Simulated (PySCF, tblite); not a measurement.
# C5H5B: Lewis adducts, NMR shifts, part 3 of 4

tblite 0.8.0 and PySCF 2.14.0. Atoms count from 0. Earlier steps stand in the parts before.

### 18 Infrared spectrum with GFN2-xTB

Job settings and geometry (Å):

```
{"job": {"kind": "ir", "xc": "GFN2-xTB", "basis": "xTB"}, "charge": 0, "multiplicity": 1}
B     -2.948758     0.626874     2.107700
C     -1.646690     0.442989     1.285885
C     -0.629152     0.282483     0.644881
C      0.515580     0.091230    -0.065364
C      1.525940    -0.062213    -0.707816
C      2.739803    -0.255444    -1.466990
H     -2.892526     1.600072     2.807769
H     -3.270487    -0.360400     2.686734
H      3.270940    -1.138432    -1.108156
H      2.504779    -0.393114    -2.523816
H      3.392849     0.612494    -1.361553
O     -4.138995     0.901151     1.108206
C     -4.175322     1.793010     0.261366
C     -3.090088     2.786970     0.082867
C     -5.373797     1.899422    -0.629221
H     -2.913762     3.284744     1.038765
H     -3.310412     3.514099    -0.691350
H     -2.162002     2.251064    -0.136538
H     -5.062804     1.822044    -1.669835
H     -6.090405     1.113631    -0.404654
H     -5.846483     2.871595    -0.495805
```

Output:

```text
mode    cm-1     km/mol
  1       7.1      0.12
  2      35.2      2.83
  3      50.6      1.63
  4      94.9      0.07
  5     116.0      5.92
  6     128.7      0.21
  7     184.9      0.36
  8     191.2      2.30
  9     213.2      2.59
 10     219.6      1.67
 11     262.8      0.31
 12     267.7      0.74
 13     317.4      4.22
 14     376.6      2.87
 15     394.0      0.40
 16     406.7      0.53
 17     481.2      1.51
 18     508.3      7.71
 19     582.9      3.29
 20     624.5      6.08
 21     796.5     38.54
 22     860.9      6.24
 23     876.9      1.14
 24     910.3     33.41
 25     939.4     10.88
 26     978.2      6.39
 27    1022.9      7.65
 28    1025.4      8.20
 29    1037.2     50.43
 30    1049.2     45.95
 31    1079.3    102.40
 32    1183.3     37.55
 33    1241.4    136.74
 34    1266.1     54.33
 35    1365.6     63.62
 36    1373.4     29.27
 37    1393.8      0.06
 38    1406.1      5.12
 39    1440.5     17.36
 40    1445.8     16.90
 41    1448.8     11.40
 42    1459.6      3.47
 43    1461.0      3.95
 44    1621.4    149.72
 45    2255.1     11.69
 46    2348.0    181.37
 47    2352.6     50.17
 48    2480.5    244.76
 49    2951.0     45.76
 50    2979.9     35.42
 51    2981.4     31.80
 52    2993.1     70.91
 53    2994.2      6.85
 54    3014.6      3.19
 55    3025.9      2.66
 56    3057.9      4.80
 57    3070.6     10.72
ZPE 422.589  H(298)-E 460.461  G(298)-E 319.216 kJ/mol  S 473.74 J/(mol K)
```

The strongest bands and the atoms that carry them (share of the mass-weighted mode):

| cm⁻¹ | km/mol | atoms |
| --- | --- | --- |
| 1079 | 102.4 | H7 21 %, H16 15 %, O11 12 % |
| 1241 | 136.7 | C12 63 % |
| 1266 | 54.3 | C4 24 %, C3 23 %, C1 18 %, C2 10 % |
| 1366 | 63.6 | H17 34 %, H15 28 %, C13 18 %, H16 15 % |
| 1621 | 149.7 | C12 63 %, O11 31 % |
| 2348 | 181.4 | H6 66 %, C3 14 %, C4 13 % |
| 2480 | 244.8 | H7 93 % |
| 2993 | 70.9 | H8 43 %, H10 28 %, H9 24 % |

### 19 Geometry optimisation at PBE0-D3(BJ)/ma-def2-SVP

This step treats C₈H₁₁BO, `CC#CC#C[BH2-][O+]=C(C)C`.

Settings changed since step 18:

```diff
@@ -1,2 +1,2 @@
-{"job": {"kind": "ir", "xc": "GFN2-xTB", "basis": "xTB"}, "charge": 0, "multiplicity": 1}
+{"job": {"xc": "PBE0", "basis": "ma-def2-SVP", "d3": "d3bj", "grid": 1, "kind": "geom"}, "charge": 0, "multiplicity": 1}
 B     -2.948758     0.626874     2.107700
```

Output:

```text
step   0  E = -410.66032137  max force = 0.019580
step   1  E = -410.66371664  max force = 0.002514
step   2  E = -410.66381999  max force = 0.001886
step   3  E = -410.66387419  max force = 0.000944
step   4  E = -410.66389581  max force = 0.000337
step   5  E = -410.66390500  max force = 0.000332
optimisation converged
```

Wall time 2.7 min (1 thread of Arm Neoverse V1, shared host); peak memory 1.3 GiB.

Step by step:

| step | energy from step 0 (eV) | largest force component (eV/Å) |
| --- | --- | --- |
| 0 | 0.0000 | 1.0068 |
| 1 | -0.0924 | 0.1293 |
| 2 | -0.0952 | 0.0970 |
| 3 | -0.0967 | 0.0485 |
| 4 | -0.0973 | 0.0173 |
| 5 | -0.0975 | 0.0171 |

Close pairs (by a distance rule), those that changed most:

| bond | before (Å) | after (Å) | change (Å) |
| --- | --- | --- | --- |
| B0–O11 | 1.578 | 1.606 | +0.028 |
| B0–H6 | 1.200 | 1.227 | +0.026 |
| B0–H7 | 1.189 | 1.215 | +0.026 |
| C1–C2 | 1.213 | 1.228 | +0.015 |
| C14–H18 | 1.089 | 1.102 | +0.014 |
| C3–C4 | 1.207 | 1.220 | +0.013 |
| C14–H20 | 1.089 | 1.102 | +0.013 |
| C13–H16 | 1.085 | 1.096 | +0.011 |

The next job starts from the end point, and lists it.

| at the end point | value |
| --- | --- |
| point group (found at 0.08 Å tolerance) | C1 |
| rotational constants (GHz, main isotopes) | 2.781, 0.457, 0.421 |
| dipole moment (D) | 6.60 |

### 20 Single point (C₈H₁₁BO): wB97X-D3(BJ)/ma-def2-SVP

Geometry: PBE0-D3(BJ)/ma-def2-SVP.

Job settings and geometry (Å):

```
{"job": {"kind": "sp", "xc": "wB97X", "basis": "ma-def2-SVP", "d3": "d3bj", "grid": 2}, "charge": 0, "multiplicity": 1}
B     -2.915550     0.725739     2.133380
C     -1.617293     0.466878     1.306805
C     -0.595635     0.277447     0.652176
C      0.545924     0.060582    -0.074478
C      1.562074    -0.129443    -0.722682
C      2.774157    -0.363152    -1.484484
H     -2.874618     1.770956     2.774036
H     -3.267949    -0.223162     2.804664
H      3.302030    -1.260826    -1.124653
H      2.549557    -0.514642    -2.552444
H      3.468543     0.488655    -1.405524
O     -4.117948     0.928630     1.088364
C     -4.203263     1.831384     0.246896
C     -3.175126     2.889005     0.126046
C     -5.378170     1.825928    -0.663314
H     -2.973393     3.307698     1.125284
H     -3.460103     3.671214    -0.586649
H     -2.224777     2.412945    -0.174479
H     -5.021703     1.768458    -1.704959
H     -6.043491     0.982634    -0.445980
H     -5.922720     2.779223    -0.570325
```

Output:

```text
coarse grid: 17680 points
cycle   1  E = -411.1471699229  dE =  1.662e+00  |g| = 6.819e-01  |ddm| = 6.417e+01
cycle   2  E = -411.1329124767  dE =  1.426e-02  |g| = 8.563e-01  |ddm| = 4.187e+00
cycle   3  E = -411.2707324735  dE = -1.378e-01  |g| = 8.391e-02  |ddm| = 3.569e+00
cycle   4  E = -411.2724991681  dE = -1.767e-03  |g| = 4.025e-02  |ddm| = 2.189e+00
cycle   5  E = -411.2729095103  dE = -4.103e-04  |g| = 1.035e-02  |ddm| = 2.801e-01
cycle   6  E = -411.2729344474  dE = -2.494e-05  |g| = 6.278e-03  |ddm| = 5.939e-02
cycle   7  E = -411.2729453412  dE = -1.089e-05  |g| = 1.387e-03  |ddm| = 4.747e-02
cycle   8  E = -411.2729461920  dE = -8.508e-07  |g| = 3.475e-04  |ddm| = 1.178e-02
final grid: 171176 points
cycle   9  E = -411.3338802344  dE = -2.712e-05  |g| = 6.386e-03  |ddm| = 2.112e-01
cycle  10  E = -411.3338770177  dE =  3.217e-06  |g| = 7.879e-03  |ddm| = 6.398e-02
cycle  11  E = -411.3338879918  dE = -1.097e-05  |g| = 4.926e-04  |ddm| = 2.520e-02
cycle  12  E = -411.3338880500  dE = -5.815e-08  |g| = 1.655e-04  |ddm| = 8.550e-03
cycle  13  E = -411.3338880603  dE = -1.035e-08  |g| = 8.720e-05  |ddm| = 1.879e-03
cycle  14  E = -411.3338880630  dE = -2.629e-09  |g| = 2.911e-05  |ddm| = 3.768e-04
converged SCF energy = -411.3338880630
```

Run time: 23 s. Hardware: 1 thread of Arm Neoverse V1, shared host; peak memory 1.1 GiB.

### 21 Single point (C3H6O): wB97X-D3(BJ)/ma-def2-SVP

Geometry: PBE0-D3(BJ)/ma-def2-SVP.

Job settings and geometry (Å):

```
{"job": {"kind": "sp", "xc": "wB97X", "basis": "ma-def2-SVP", "d3": "d3bj", "grid": 2}, "charge": 0, "multiplicity": 1}
O      0.211894     1.516953    -1.040889
C      0.074598     0.524041    -0.364519
C     -1.287358    -0.056089    -0.072292
C      1.256492    -0.196630     0.234505
H     -1.549026     0.158972     0.977355
H     -1.289180    -1.151300    -0.184116
H     -2.043871     0.395237    -0.726549
H      1.393690    -1.160653    -0.283047
H      2.166701     0.405031     0.118457
H      1.084994    -0.426787     1.297599
```

Output:

```text
coarse grid: 8064 points
cycle   1  E = -192.9337828011  dE =  4.820e-01  |g| = 7.700e-01  |ddm| = 3.111e+00
cycle   2  E = -192.8248967354  dE =  1.089e-01  |g| = 1.145e+00  |ddm| = 1.877e+00
cycle   3  E = -193.0643292627  dE = -2.394e-01  |g| = 4.266e-02  |ddm| = 1.093e+00
cycle   4  E = -193.0648807404  dE = -5.515e-04  |g| = 2.228e-02  |ddm| = 8.449e-02
cycle   5  E = -193.0650259033  dE = -1.452e-04  |g| = 6.214e-03  |ddm| = 4.044e-02
cycle   6  E = -193.0650418038  dE = -1.590e-05  |g| = 1.647e-03  |ddm| = 1.649e-02
cycle   7  E = -193.0650432409  dE = -1.437e-06  |g| = 3.624e-04  |ddm| = 6.992e-03
final grid: 77064 points
cycle   8  E = -193.0978586120  dE = -1.200e-05  |g| = 5.176e-03  |ddm| = 1.989e-02
cycle   9  E = -193.0978550052  dE =  3.607e-06  |g| = 6.962e-03  |ddm| = 9.567e-03
cycle  10  E = -193.0978637662  dE = -8.761e-06  |g| = 2.337e-04  |ddm| = 5.393e-03
cycle  11  E = -193.0978637791  dE = -1.290e-08  |g| = 1.049e-04  |ddm| = 4.282e-04
cycle  12  E = -193.0978637822  dE = -3.087e-09  |g| = 1.174e-05  |ddm| = 1.737e-04
converged SCF energy = -193.0978637822
```

Wall time 2.1 s (1 thread of Arm Neoverse V1, shared host); peak memory 0.51 GiB.

### 22 Optimising the geometry with GFN2-xTB

This step treats C₅H₅BBr−, `CC#CC#C[BH2-]Br`.

Job settings and geometry (Å):

```
{"job": {"kind": "relax", "xc": "GFN2-xTB", "basis": "xTB"}, "charge": -1, "multiplicity": 1}
B     -2.815200     0.421300     2.485700
C     -1.693700     0.264800     1.522300
C     -0.720800     0.105500     0.769800
C      0.304000    -0.026600    -0.113700
C      1.239600    -0.186600    -0.852900
C      2.340900    -0.352400    -1.787200
H     -2.839000     1.354000     3.261300
H     -3.740300    -0.345200     2.479400
H      2.920800    -1.275900    -1.541700
H      1.983300    -0.441800    -2.810600
H      3.043600     0.494900    -1.733500
Br    -1.693500    -0.684700     3.923300
```

Output:

```text
step      E/eV     max force
  0    -509.07150    3.968
  1    -509.13503    6.903
  2    -509.49363    1.777
  3    -509.65812    3.047
  4    -509.65005    3.438
  5    -509.77768    0.833
  6    -509.78957    0.330
  7    -509.80431    0.651
  8    -509.81101    0.573
  9    -509.81700    0.209
 10    -509.82156    0.301
 11    -509.82829    0.518
 12    -509.83550    0.621
 13    -509.84302    0.424
 14    -509.84805    0.172
 15    -509.85053    0.165
 16    -509.85233    0.177
 17    -509.85453    0.161
 18    -509.85713    0.148
 19    -509.85959    0.141
 20    -509.86137    0.176
 21    -509.86254    0.129
 22    -509.86340    0.080
 23    -509.86428    0.078
 24    -509.86531    0.145
 25    -509.86642    0.167
 26    -509.86735    0.125
 27    -509.86800    0.077
 28    -509.86844    0.075
 29    -509.86891    0.096
 30    -509.86957    0.101
 31    -509.87016    0.063
 32    -509.87053    0.055
 33    -509.87079    0.053
 34    -509.87113    0.074
 35    -509.87164    0.086
 36    -509.87230    0.079
 37    -509.87292    0.073
 38    -509.87345    0.075
 39    -509.87413    0.110
 40    -509.87517    0.120
 41    -509.87648    0.122
 42    -509.87768    0.108
 43    -509.87864    0.074
 44    -509.87958    0.093
 45    -509.88043    0.105
 46    -509.88114    0.093
 47    -509.88156    0.076
 48    -509.88169    0.026
 49    -509.88175    0.020
 50    -509.88180    0.025
 51    -509.88184    0.020
 52    -509.88185    0.009
```

The steps of the relaxation: (not every step is listed) (the energy doesn't fall at every step)

| step | energy from step 0 (eV) | largest force (eV/Å) |
| --- | --- | --- |
| 0 | 0.0000 | 3.9679 |
| 1 | -0.0635 | 6.9027 |
| 2 | -0.4221 | 1.7768 |
| 3 | -0.5866 | 3.0468 |
| 4 | -0.5786 | 3.4383 |
| 5 | -0.7062 | 0.8333 |
| 6 | -0.7181 | 0.3304 |
| 7 | -0.7328 | 0.6511 |
| 8 | -0.7395 | 0.5735 |
| 11 | -0.7568 | 0.5185 |
| 14 | -0.7765 | 0.1717 |
| 17 | -0.7830 | 0.1613 |
| 20 | -0.7899 | 0.1759 |
| 23 | -0.7928 | 0.0777 |
| 26 | -0.7958 | 0.1252 |
| 29 | -0.7974 | 0.0961 |
| 32 | -0.7990 | 0.0550 |
| 35 | -0.8001 | 0.0856 |
| 38 | -0.8019 | 0.0751 |
| 41 | -0.8050 | 0.1215 |
| 44 | -0.8081 | 0.0932 |
| 47 | -0.8101 | 0.0761 |
| 48 | -0.8102 | 0.0263 |
| 49 | -0.8102 | 0.0201 |
| 50 | -0.8103 | 0.0249 |
| 51 | -0.8103 | 0.0205 |
| 52 | -0.8103 | 0.0093 |

Distances of close pairs at the start and the end, largest changes first:

| bond | before (Å) | after (Å) | change (Å) |
| --- | --- | --- | --- |
| B0–Br11 | 2.133 | 2.067 | -0.065 |
| B0–C1 | 1.487 | 1.551 | +0.065 |
| C1–C2 | 1.240 | 1.215 | -0.025 |
| C5–H8 | 1.118 | 1.093 | -0.024 |
| C5–H10 | 1.102 | 1.094 | -0.008 |
| B0–H7 | 1.201 | 1.209 | +0.008 |
| C5–H9 | 1.088 | 1.094 | +0.006 |
| C3–C4 | 1.203 | 1.209 | +0.005 |

The next job starts from the end point, and lists it.

### 23 Vibrational analysis with GFN2-xTB

Job settings and geometry (Å):

```
{"job": {"kind": "ir", "xc": "GFN2-xTB", "basis": "xTB"}, "charge": -1, "multiplicity": 1}
B     -2.679449     0.292256     2.668057
C     -1.529927     0.148304     1.636271
C     -0.626605     0.034578     0.831813
C      0.376149    -0.085320    -0.078086
C      1.265887    -0.190317    -0.889167
C      2.335475    -0.319331    -1.859519
H     -2.851370     1.448721     2.975085
H     -3.692948    -0.236029     2.273938
H      2.923549    -1.219758    -1.662210
H      1.928365    -0.387817    -2.872361
H      3.002645     0.546042    -1.813131
Br    -2.122101    -0.704102     4.391509
```

Output:

```text
mode    cm-1     km/mol
  1      16.7      0.00
  2      43.8      0.29
  3      87.3      0.06
  4     119.1      0.72
  5     202.2      1.55
  6     233.8      1.50
  7     248.7      0.57
  8     297.4      5.37
  9     393.0      0.34
 10     400.2      0.56
 11     479.9      0.00
 12     575.8      2.69
 13     782.7     26.34
 14     905.0     23.31
 15     962.9      0.10
 16    1030.2      4.50
 17    1031.4      5.91
 18    1066.5    329.77
 19    1210.1    118.34
 20    1260.6     89.06
 21    1396.2     13.62
 22    1478.7      0.68
 23    1478.9      0.73
 24    2240.2     88.45
 25    2265.5    282.75
 26    2308.3    397.98
 27    2341.0     88.79
 28    2939.4     67.86
 29    2942.4     65.92
 30    2962.0    143.08
ZPE 201.571  H(298)-E 228.686  G(298)-E 108.173 kJ/mol  S 404.20 J/(mol K)
```

The strongest bands and the atoms that carry them (share of the mass-weighted mode):

| cm⁻¹ | km/mol | atoms |
| --- | --- | --- |
| 1066 | 329.8 | H7 39 %, H6 39 %, B0 18 % |
| 1210 | 118.3 | H7 44 %, H6 44 % |
| 1261 | 89.1 | C4 24 %, C3 23 %, C1 18 %, C2 10 % |
| 2240 | 88.5 | C2 47 %, C1 44 % |
| 2266 | 282.8 | H7 47 %, H6 44 % |
| 2308 | 398.0 | H6 49 %, H7 46 % |
| 2341 | 88.8 | C3 48 %, C4 44 % |
| 2962 | 143.1 | H8 42 %, H10 29 %, H9 27 % |

### 24 Relaxing the molecule at PBE0-D3(BJ)/ma-def2-SVP

This step treats C5H5BBr−, `CC#CC#C[BH2-]Br`.

Settings changed since step 23:

```diff
@@ -1,2 +1,2 @@
-{"job": {"kind": "ir", "xc": "GFN2-xTB", "basis": "xTB"}, "charge": -1, "multiplicity": 1}
+{"job": {"xc": "PBE0", "basis": "ma-def2-SVP", "d3": "d3bj", "grid": 1, "kind": "geom"}, "charge": -1, "multiplicity": 1}
 B     -2.679449     0.292256     2.668057
```

Output:

```text
step   0  E = -2791.51758740  max force = 0.019922
step   1  E = -2791.51968818  max force = 0.002244
step   2  E = -2791.51970813  max force = 0.000895
step   3  E = -2791.51970841  max force = 0.000922
step   4  E = -2791.51971136  max force = 0.000275
optimisation converged
```

It took 59 s on 1 thread of Arm Neoverse V1, shared host; peak memory 0.64 GiB.

Step by step:

| step | energy from step 0 (eV) | largest force component (eV/Å) |
| --- | --- | --- |
| 0 | 0.0000 | 1.0244 |
| 1 | -0.0572 | 0.1154 |
| 2 | -0.0577 | 0.0460 |
| 3 | -0.0577 | 0.0474 |
| 4 | -0.0578 | 0.0141 |

Close pairs (by a distance rule), those that changed most:

| bond | before (Å) | after (Å) | change (Å) |
| --- | --- | --- | --- |
| B0–Br11 | 2.067 | 2.110 | +0.043 |
| C1–C2 | 1.215 | 1.232 | +0.017 |
| B0–H6 | 1.209 | 1.225 | +0.016 |
| B0–H7 | 1.209 | 1.225 | +0.016 |
| C3–C4 | 1.209 | 1.224 | +0.015 |
| C5–H8 | 1.093 | 1.103 | +0.010 |
| C5–H10 | 1.094 | 1.104 | +0.010 |
| C5–H9 | 1.094 | 1.103 | +0.010 |

The final coordinates are the input of the step that follows.

| at the end point | value |
| --- | --- |
| point group (found at 0.08 Å tolerance) | C1 |
| rotational constants (GHz, main isotopes) | 8.449, 0.402, 0.386 |

### 25 Single point (C5H5BBr−): wB97X-D3(BJ)/ma-def2-SVP

Geometry: PBE0-D3(BJ)/ma-def2-SVP.

Job settings and geometry (Å):

```
{"job": {"kind": "sp", "xc": "wB97X", "basis": "ma-def2-SVP", "d3": "d3bj", "grid": 2}, "charge": -1, "multiplicity": 1}
B     -2.727281     0.262678     2.660620
C     -1.534711     0.115164     1.664526
C     -0.618301     0.023154     0.846299
C      0.397183    -0.078580    -0.065697
C      1.301486    -0.167404    -0.885225
C      2.379023    -0.280002    -1.853490
H     -2.894683     1.429218     2.993602
H     -3.750051    -0.243012     2.215853
H      2.992744    -1.179219    -1.673647
H      1.994170    -0.350283    -2.885278
H      3.056919     0.589961    -1.816366
Br    -2.285722    -0.792116     4.434431
```

Output:

```text
coarse grid: 50776 points
cycle   1  E = -2792.0444390544  dE = -2.557e-01  |g| = 3.631e-01  |ddm| = 5.197e+01
cycle   2  E = -2792.0768565627  dE = -3.242e-02  |g| = 3.221e-01  |ddm| = 3.932e+00
cycle   3  E = -2792.1027135254  dE = -2.586e-02  |g| = 8.645e-02  |ddm| = 2.951e+00
cycle   4  E = -2792.1050660102  dE = -2.352e-03  |g| = 2.625e-02  |ddm| = 1.345e+00
cycle   5  E = -2792.1052649854  dE = -1.990e-04  |g| = 9.221e-03  |ddm| = 1.954e-01
cycle   6  E = -2792.1052834229  dE = -1.844e-05  |g| = 2.459e-03  |ddm| = 1.081e-01
cycle   7  E = -2792.1052850761  dE = -1.653e-06  |g| = 1.810e-03  |ddm| = 1.908e-02
final grid: 107184 points
cycle   8  E = -2792.1052776579  dE =  5.022e-07  |g| = 2.462e-03  |ddm| = 3.256e-02
cycle   9  E = -2792.1052761721  dE =  1.486e-06  |g| = 3.531e-03  |ddm| = 1.915e-02
cycle  10  E = -2792.1052791243  dE = -2.952e-06  |g| = 7.420e-05  |ddm| = 1.270e-02
cycle  11  E = -2792.1052791269  dE = -2.643e-09  |g| = 5.592e-05  |ddm| = 1.093e-03
converged SCF energy = -2792.1052791269
```

It took 9.4 s on 1 thread of Arm Neoverse V1, shared host; peak memory 0.84 GiB.

### 26 Single point (Br−): wB97X-D3(BJ)/ma-def2-SVP

Geometry: atom.

Job settings and geometry (Å):

```
{"job": {"kind": "sp", "xc": "wB97X", "basis": "ma-def2-SVP", "d3": "d3bj", "grid": 2}, "charge": -1, "multiplicity": 1}
Br     0.000000     0.000000     0.000000
```

Output:

```text
coarse grid: 7336 points
cycle   1  E = -2573.8057236354  dE = -1.297e+00  |g| = 2.875e-01  |ddm| = 5.534e-01
cycle   2  E = -2573.8374857976  dE = -3.176e-02  |g| = 2.166e-01  |ddm| = 8.193e-01
cycle   3  E = -2573.8456411909  dE = -8.155e-03  |g| = 3.877e-02  |ddm| = 2.525e-01
cycle   4  E = -2573.8458156502  dE = -1.745e-04  |g| = 6.875e-03  |ddm| = 3.721e-02
cycle   5  E = -2573.8458400999  dE = -2.445e-05  |g| = 6.031e-04  |ddm| = 3.067e-02
cycle   6  E = -2573.8458402039  dE = -1.040e-07  |g| = 4.342e-05  |ddm| = 1.322e-03
final grid: 13080 points
cycle   7  E = -2573.8458309922  dE = -1.843e-09  |g| = 1.840e-05  |ddm| = 1.815e-04
converged SCF energy = -2573.8458309922
```

Wall time 0.19 s (1 thread of Arm Neoverse V1, shared host).

### 27 Lewis adducts: wB97X-D3(BJ)/ma-def2-SVP

This step combines the energies above: geometries from PBE0-D3(BJ)/ma-def2-SVP, zero-point and thermal terms from GFN2-xTB.

Job settings and geometry (Å):

```
{"job": {"kind": "la", "atoms": [0], "partners": ["H-", "F-", "acetone", "Br-"], "geom": {"xc": "PBE0", "basis": "ma-def2-SVP", "d3": "d3bj", "grid": 1}, "level": {"xc": "wB97X", "basis": "ma-def2-SVP", "d3": "d3bj"}}, "charge": 0, "multiplicity": 1}
B     -2.831466     0.427428     2.490962
C     -1.682953     0.256118     1.545359
C     -0.738289     0.113065     0.766625
C      0.306507    -0.041195    -0.093146
C      1.242791    -0.182773    -0.864196
C      2.351927    -0.350631    -1.778447
H     -2.839396     1.348128     3.272278
H     -3.751710    -0.354213     2.474374
H      2.911745    -1.269080    -1.540504
H      1.992608    -0.439121    -2.815878
H      3.050537     0.498837    -1.726598
```

Output (the driver's rows laid out field by field):

```text
Lewis adducts, wB97X-D3(BJ)/ma-def2-SVP // PBE0-D3(BJ)/ma-def2-SVP

row 1
  formula                 C5H6B
  charge                  -1
  multiplicity            1
  smiles                  [BH3-]C#CC#CC
  kept                    yes
  pieces                  1
  point_group             C3
  partner                 H-
  start_atom              0
  bound_to                0 B 1.242
  nearest                 0 B 1.242
  parent_bonds_kept       yes
  electronic              345.52
  enthalpy                332.09
  free_energy             298.07
  partner_charge          -0.052

row 2
  formula                 C5H5BF
  charge                  -1
  multiplicity            1
  smiles                  CC#CC#C[BH2-]F
  kept                    yes
  pieces                  1
  point_group             C1
  partner                 F-
  start_atom              0
  bound_to                0 B 1.446
  nearest                 0 B 1.446
  parent_bonds_kept       yes
  electronic              313.84
  enthalpy                311.68
  free_energy             275.79
  partner_charge          -0.471

row 3
  formula                 C8H11BO
  charge                  0
  multiplicity            1
  smiles                  CC#CC#C[BH2-][O+]=C(C)C
  kept                    yes
  pieces                  1
  point_group             C1
  partner                 acetone
  start_atom              0
  bound_to                0 B 1.606
  nearest                 0 B 1.606
  parent_bonds_kept       yes
  electronic              79.44
  enthalpy                72.19
  free_energy             18.93
  partner_charge          0.405

row 4
  formula                 C5H5BBr
  charge                  -1
  multiplicity            1
  smiles                  CC#CC#C[BH2-]Br
  kept                    yes
  pieces                  1
  point_group             C1
  partner                 Br-
  start_atom              0
  bound_to                0 B 2.11
  nearest                 0 B 2.11
  parent_bonds_kept       yes
  electronic              140.94
  enthalpy                138.88
  free_energy             103.88
  partner_charge          -0.363
```

Wall time 5.8 min (1 thread of Arm Neoverse V1, shared host).

Some single points behind these values are not shown above.

Energy given off on binding (kJ/mol, gas phase, 298 K for the thermal columns):

| partner | nearest atom | electronic | enthalpy | free energy |
| --- | --- | --- | --- | --- |
| H- | B0, 1.24 Å | 345.5 | 332.1 | 298.1 |
| F- | B0, 1.45 Å | 313.8 | 311.7 | 275.8 |
| acetone | B0, 1.61 Å | 79.4 | 72.2 | 18.9 |
| Br- | B0, 2.11 Å | 140.9 | 138.9 | 103.9 |

(Part 3 of 4 ends here.)
